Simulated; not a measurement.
# W2O5F: band edges up the ladder, part 4 of 4

Aim: the gap, band edges and levels at named points of W2O5F.

DFT PBEsol, scalar-relativistic, plane waves, PAW. Earlier steps stand in the parts before.

**5. The run at PBEsol**

input.yaml

```yaml
crystal:
  lattice:
    - [-3.783561277, 3.844005916, 3.844005916]
    - [3.783561277, -3.8382095984, 3.8382095984]
    - [3.783561277, 3.8382095984, -3.8382095984]
  atoms:
    - { symbol: W, position: [-0.0265556605, -0.0132778303, -0.0132778303] }
    - { symbol: W, position: [0.510906375, 0.5099550794, 0.0009512956] }
    - { symbol: W, position: [0.510906375, 0.0009512956, 0.5099550794] }
    - { symbol: W, position: [0.0030900222, 0.5015450111, 0.5015450111] }
    - { symbol: F, position: [0.2493837258, 0.2475440917, 0.0018396341] }
    - { symbol: O, position: [0.7495769958, 0.7505688243, -0.0009918285] }
    - { symbol: O, position: [0.7496737794, 0.2486403462, 0.5010334331] }
    - { symbol: O, position: [0.2523590124, 0.7520165765, 0.5003424359] }
    - { symbol: F, position: [0.2493837258, 0.0018396341, 0.2475440917] }
    - { symbol: O, position: [0.7496737794, 0.5010334331, 0.2486403462] }
    - { symbol: O, position: [0.7495769958, -0.0009918285, 0.7505688243] }
    - { symbol: O, position: [0.2523590124, 0.5003424359, 0.7520165765] }
    - { symbol: O, position: [0.0010302951, 0.2465072435, 0.2465072435] }
    - { symbol: O, position: [0.4988026357, 0.7494013179, 0.2494013179] }
    - { symbol: O, position: [0.4988026357, 0.2494013179, 0.7494013179] }
    - { symbol: O, position: [0.0010302951, 0.7545230516, 0.7545230516] }
basis:
  ecutwfc: 420
kpoints:
  mp_grid: { grid: [8, 8, 8] }
  band_path: { path: [[0.0, 0.0, 0.0], [0.25, 0.25, 0.25]], npoints: 1 }
hamiltonian:
  xc: pbesol
scf:
  occupations: { method: gaussian, width: 0.1 }
  n_extra_bands: 11
output:
  forces: true
  stress: true
  eigenvalues: true
  write_density: true
  write_potential: true
  elf: true
  volumetric_format: npy
```

Run with:

```sh
$ dft run input.yaml --threads 4 --pin off --max-ram 10240MiB --backend cpu --events-out ev --progress --plain --runs-dir out
```

The program printed:

```text
Warning: RAYON_NUM_THREADS=4 ignored (pool sized by the plan → 4); use --threads N
scf.n_extra_bands = 11 over 65 filled bands (N_el = 130.0): the run solves 76 bands
Engine: dft, x86_64-unknown-linux-gnu
Pseudopotentials: kind: paw
Pseudopotential: W, paw, valence charge 14, recommended cutoff 420 eV (normal), W.paw
Pseudopotential: F, paw, valence charge 7, recommended cutoff 420 eV (normal), F.paw
Pseudopotential: O, paw, valence charge 6, recommended cutoff 420 eV (normal), O.paw
Functional definition: PBEsol
  exchange = pbesol_x
  correlation = pbesol_c
Crystal: 16 atoms, lattice volume = 223.292 Å³
Basis set: ecut = 420 eV, 4337 PW (Γ), exchange–correlation on 90×90×90 points (8 copies of the dense FFT grid, shifted against one another)
Bands: 76, of which v1, the nominal top of the filled ones, is band 65 counted from 1 (64 counted from 0)
Symmetry: 4 space group operations
Space group: Fmm2 (ITA 42), of the structure as read, at distance tolerance 6.1e-5 Å
k-points: 95 of 512 (time reversal used)
Non-local potential: W, projectors of the file, l = 0: 3, l = 1: 2, l = 2: 2, l = 3: 1
Non-local potential: F, projectors of the file, l = 0: 2, l = 1: 2, l = 2: 1
Non-local potential: O, projectors of the file, l = 0: 2, l = 1: 2, l = 2: 1
PAW form: soft (Blöchl's): semilocal exchange-correlation on the pseudo side does not see the compensation charge
PAW frozen core: W, regenerated for the run's functional, and the local potential with it (the file was generated under x = pbe(κ = 0.804, μ = 0.2195149727645171), c = pbe(β = 0.06672455060314922))
PAW frozen core: F, regenerated for the run's functional, and the local potential with it (the file was generated under x = pbe(κ = 0.804, μ = 0.2195149727645171), c = pbe(β = 0.06672455060314922))
PAW frozen core: O, regenerated for the run's functional, and the local potential with it (the file was generated under x = pbe(κ = 0.804, μ = 0.2195149727645171), c = pbe(β = 0.06672455060314922))
PAW one-centre angular grid: W, 590 points (default); XC on 64 Gauss nodes
PAW one-centre angular grid: F, 110 points (default); XC on 64 Gauss nodes
PAW one-centre angular grid: O, 110 points (default); XC on 64 Gauss nodes
Initial density: superposition of atomic densities (neutral atoms: chi_scale 0, normalization atom), corrected by the library's trained network
Initial wavefunctions: pseudopotential atomic-orbital guess
Functional: x = pbesol(κ = 0.804, μ = 0.12345679012345678), c = pbesol(β = 0.046)
SCF iter   1: F=—  HF=-48241.317299 eV  |F-HF|=—  |Δ(HF+E_count)|=         —  Δρ=2.41e-2  dr2=1.29e0  ethr=1.77e-3  ⟨swp⟩=5.2  Hψ=25960  notcnv=0  defer=8
preconditioner: auto → LDOS  [metal: Δε(μ)=0.035 eV  Ē_g=10.765 eV  σ=0.100 eV  W_gap=0.19  n_scr=54 (ndim 8)  ℏωp=24.6 eV  f_vac=0.212  D(μ)=1.96/eV (n_scr^D=12)  β→1.0]
SCF iter   2: F=—  HF=-48241.726509 eV  |F-HF|=—  |Δ(HF+E_count)|=   4.09e-1  Δρ=3.90e-2  dr2=3.01e0  ethr=9.89e-4  ⟨swp⟩=3.0  Hψ=14298  notcnv=0  defer=376  recentre
SCF iter   3: F=—  HF=-48241.051111 eV  |F-HF|=—  |Δ(HF+E_count)|=   6.75e-1  Δρ=2.36e-3  dr2=1.13e-2  ethr=9.89e-4  ⟨swp⟩=2.1  Hψ=12637  notcnv=0  defer=375
SCF iter   4: F=—  HF=-48241.050019 eV  |F-HF|=—  |Δ(HF+E_count)|=   1.09e-3  Δρ=9.44e-4  dr2=1.93e-3  ethr=8.72e-6  ⟨swp⟩=2.0  Hψ=11985  notcnv=0  defer=373
SCF iter   5: F=—  HF=-48241.049822 eV  |F-HF|=—  |Δ(HF+E_count)|=   1.97e-4  Δρ=2.24e-4  dr2=1.04e-4  ethr=1.49e-6  ⟨swp⟩=2.0  Hψ=10549  notcnv=0  defer=373
SCF iter   6: F=—  HF=-48241.049837 eV  |F-HF|=—  |Δ(HF+E_count)|=   1.53e-5  Δρ=9.22e-5  dr2=1.72e-5  ethr=7.98e-8  ⟨swp⟩=2.0  Hψ=10377  notcnv=0  defer=373
SCF iter   7: F=—  HF=-48241.049555 eV  |F-HF|=—  |Δ(HF+E_count)|=   2.82e-4  Δρ=3.28e-5  dr2=1.80e-6  ethr=1.33e-8  ⟨swp⟩=2.0  Hψ=11348  notcnv=0  defer=373
SCF iter   8: F=—  HF=-48241.049556 eV  |F-HF|=—  |Δ(HF+E_count)|=   1.65e-7  Δρ=1.22e-5  dr2=2.28e-7  ethr=1.38e-9  ⟨swp⟩=2.0  Hψ=11318  notcnv=0  defer=373
SCF iter   9: F=-48241.049556 eV  HF=-48241.049556 eV  |F-HF|=1.11e-8  |Δ(HF+E_count)|=   1.36e-8  Δρ=3.60e-6  dr2=2.41e-8  ethr=7.69e-11  ⟨swp⟩=15.5  Hψ=53535  notcnv=0
SCF 1 converged in 9 iterations: F = -48241.049556 eV  dr2 = 2.41e-8
NSCF: frozen V_eff on 2 k-points
SCF converged after 9 iterations
Free energy (F): -48241.049556 eV
Harris-Foulkes:  -48241.049556 eV  (|F-HF|=1.11e-8)
Internal energy: -48241.038434 eV  (E = F + TS)
E sigma→0 (E₀):  -48241.043995 eV
Entropy (-TS):   -0.011121 eV (-0.695 meV/atom)
Fermi energy:    7.656155 eV
--- Per-component energies (eV) ---
  E_band       = -1452.055284
  E_kinetic    = 3942.426526
  E_local      = -11473.182053  (includes V_loc(G=0)·N_el)
  E_nonlocal   = 633.981611
  E_hartree    = 4255.471669
  E_xc         = -1932.644415
  E_vxc        = -2073.046299  (∫ρ·V_xc dr)
  E_paw        = -35652.473505  (= ΣΔE_a)
  E_vpaw       = -993.214216  (= ΣTr[D̂ρ^β])
  E_aug_tail   = 0.028490  (compensation charges beyond the density's cutoff)
  E_ewald      = -8015.971691
  E_core_change = 1.324933  (= ΣΔE_core)
  E_smearing   = -0.011121  (= −TS)
  E_closure    = 0.000000  (closes the sum)
  Σ components = -48241.049556   (vs F -48241.049556, Δ=0.00e0)
--- Forces (eV/Å), atoms counted from 1 ---
  atom   1  W      0.00000000    -0.00088931    -0.00088931
  atom   2  W      0.00000000     0.00355032    -0.00053689
  atom   3  W      0.00000000    -0.00053689     0.00355032
  atom   4  W      0.00000000    -0.00395124    -0.00395124
  atom   5  F      0.00000000    -0.00028201     0.00118167
  atom   6  O      0.00000000     0.00023528    -0.00038878
  atom   7  O      0.00000000     0.00103946     0.00133041
  atom   8  O     -0.00000000    -0.00030970     0.00003997
  atom   9  F      0.00000000     0.00118167    -0.00028201
  atom  10  O      0.00000000     0.00133041     0.00103946
  atom  11  O      0.00000000    -0.00038878     0.00023528
  atom  12  O      0.00000000     0.00003997    -0.00030970
  atom  13  O     -0.00092289    -0.00017441    -0.00017441
  atom  14  O      0.00000000    -0.00034676    -0.00034676
  atom  15  O      0.00000000    -0.00034676    -0.00034676
  atom  16  O      0.00092289    -0.00017441    -0.00017441
  max |Σ_I F_I| component: 2.32e-5 eV/Å
--- Stress (GPa, compression-positive) ---
        0.014153       0.000000       0.000000
        0.000000       0.004273       0.000338
        0.000000       0.000338       0.004273
  P = ⅓ Tr σ = 0.0076 GPa (0.076 kbar)
--- Band table (eV; the first three rows and the last of 95) ---
  k-point 0: bands = ["-68.5505", "-68.3138", "-68.3135", "-68.1587", "-33.0188", "-33.0077", "-32.8138", "-32.7596", "-32.7595", "-32.6347", "-32.5519", "-32.5519", "-32.5517", "-32.4398", "-32.3977", "-32.3962", "-17.6785", "-17.5617", "-12.2590", "-11.9293", "-11.8946", "-11.8784", "-11.5349", "-11.4442", "-10.3516", "-10.3246", "-10.1790", "-10.1778", "-2.3464", "-2.2833", "-1.0165", "-1.0014", "-0.6504", "-0.5998", "-0.2696", "-0.0189", "0.0254", "1.2203", "1.4747", "1.5867", "1.6111", "1.7782", "1.9923", "2.3230", "2.3268", "2.3984", "2.4385", "2.4708", "2.5989", "3.3561", "3.4022", "3.4141", "3.7581", "3.8848", "3.9108", "4.5095", "4.5358", "4.5810", "4.6578", "4.6762", "4.7466", "5.1385", "5.5073", "5.5121", "6.7648", "6.7716", "6.8651", "9.7010", "9.8439", "9.8570", "9.8657", "10.2947", "10.3030", "11.0482", "11.2930", "11.4052"]
  k-point 1: bands = ["-68.5505", "-68.3138", "-68.3135", "-68.1587", "-33.0181", "-33.0069", "-32.8132", "-32.7610", "-32.7595", "-32.6316", "-32.5549", "-32.5519", "-32.5508", "-32.4405", "-32.3985", "-32.3966", "-17.6755", "-17.5599", "-12.2326", "-11.9464", "-11.8728", "-11.8350", "-11.5130", "-11.4230", "-10.4237", "-10.3982", "-10.2418", "-10.1785", "-2.3235", "-2.1882", "-0.8748", "-0.8537", "-0.6165", "-0.4758", "-0.2347", "0.0271", "0.0860", "1.1542", "1.3826", "1.5268", "1.5796", "1.7126", "1.9308", "2.1393", "2.2663", "2.3170", "2.4585", "2.6191", "2.6832", "3.2496", "3.2905", "3.4162", "3.5402", "4.0133", "4.0447", "4.3771", "4.4312", "4.5049", "4.5638", "4.6121", "4.6738", "5.1048", "5.4469", "5.4906", "6.9099", "7.0119", "7.1509", "9.6175", "9.7842", "9.8599", "9.8865", "10.1849", "10.2290", "11.1341", "11.2374", "11.3910"]
  k-point 2: bands = ["-68.5505", "-68.3138", "-68.3136", "-68.1587", "-33.0169", "-33.0047", "-32.8117", "-32.7647", "-32.7595", "-32.6227", "-32.5640", "-32.5519", "-32.5481", "-32.4423", "-32.4011", "-32.3968", "-17.6688", "-17.5553", "-12.1820", "-11.9690", "-11.8193", "-11.6997", "-11.4718", "-11.3339", "-10.6215", "-10.5958", "-10.4104", "-10.1788", "-2.3177", "-1.8616", "-0.6778", "-0.4496", "-0.3769", "-0.1658", "-0.0511", "0.1401", "0.2906", "0.8816", "1.1235", "1.3816", "1.5338", "1.5753", "1.8461", "1.9144", "2.1698", "2.2229", "2.4904", "2.6215", "2.7506", "2.8490", "2.9515", "3.0596", "3.4560", "3.8801", "4.2021", "4.2615", "4.3597", "4.3782", "4.4493", "4.5175", "4.7742", "5.0362", "5.3390", "5.4397", "7.2758", "7.5054", "7.8269", "9.3699", "9.5985", "9.8225", "9.9298", "10.0072", "10.0510", "10.9399", "11.0135", "11.1949"]
  k-point 94: bands = ["-68.5505", "-68.3138", "-68.3135", "-68.1587", "-33.0188", "-33.0077", "-32.8139", "-32.7597", "-32.7593", "-32.6347", "-32.5520", "-32.5518", "-32.5517", "-32.4399", "-32.3978", "-32.3962", "-17.6757", "-17.5641", "-12.0998", "-12.0841", "-11.9917", "-11.8140", "-11.5735", "-11.3765", "-10.3761", "-10.3023", "-10.1801", "-10.1787", "-2.3467", "-2.2841", "-1.0216", "-0.9998", "-0.6877", "-0.5605", "-0.1996", "0.0689", "0.0780", "1.2240", "1.5234", "1.5881", "1.6168", "1.7489", "1.9430", "2.2515", "2.2788", "2.3611", "2.3640", "2.4121", "2.5939", "3.3816", "3.3983", "3.4267", "3.6105", "3.7876", "3.8148", "4.4691", "4.4736", "4.5260", "4.7955", "4.8239", "4.8487", "5.1553", "5.5110", "5.5250", "6.8227", "6.8659", "6.8824", "9.6776", "9.8076", "9.8201", "9.8649", "10.2586", "10.2833", "10.9242", "11.3238", "11.4476"]
```

It took 57 s on 4 threads of Intel Xeon at 2.70GHz, shared host; peak memory 1.4 GiB.

Levels at named points, in eV from the top of the last band filled by count:

```tsv
point	band 63	band 64	band 65	band 66	band 67	band 68
Γ	-2.96	-2.95	-1.70	-1.69	-1.60	1.23
top*	-3.31	-3.08	0.00	0.46	0.49	0.81
```

* Points where the relaxation's level has its edges, typed into the path; another level's edges can lie beside them.

**6. All levels side by side**

```tsv
level	k mesh	gap (eV)	least direct gap (eV)	top at	bottom at	CPU time (s)
PBEsol	8×8×8	0.00	0.01	(0.25, 0.25, 0.25)	Γ	220
```

Gaps are by band count over the mesh and the named points; a gap of 0 means that the bands overlap or touch.

**7. Summary of results**

This closing draws on all 4 parts. Changes of volume or cell count from the first structure of part 1.

```
                                                               quantity                                                                        value
                                            relaxed cell (conventional)  a = 7.567 Å, b = 10.856 Å, c = 10.872 Å, α = 90.00°, β = 90.00°, γ = 90.00°
                                                   space group (0.01 Å)                                                                Fmm2 (No. 42)
                                                                 volume                                                                13.96 Å³/atom
formation energy (elements from runs with the same settings, not shown)                                                                -2.29 eV/atom
                                                            gap, PBEsol                                                                      0.00 eV
```

**Reading.** The cell grew by 3.7 % in volume on relaxing. At PBEsol the bands touch or overlap. The runs treat W without spin-orbit coupling. Spin polarisation is off in the runs that give these values; a magnetic solution could lie lower.
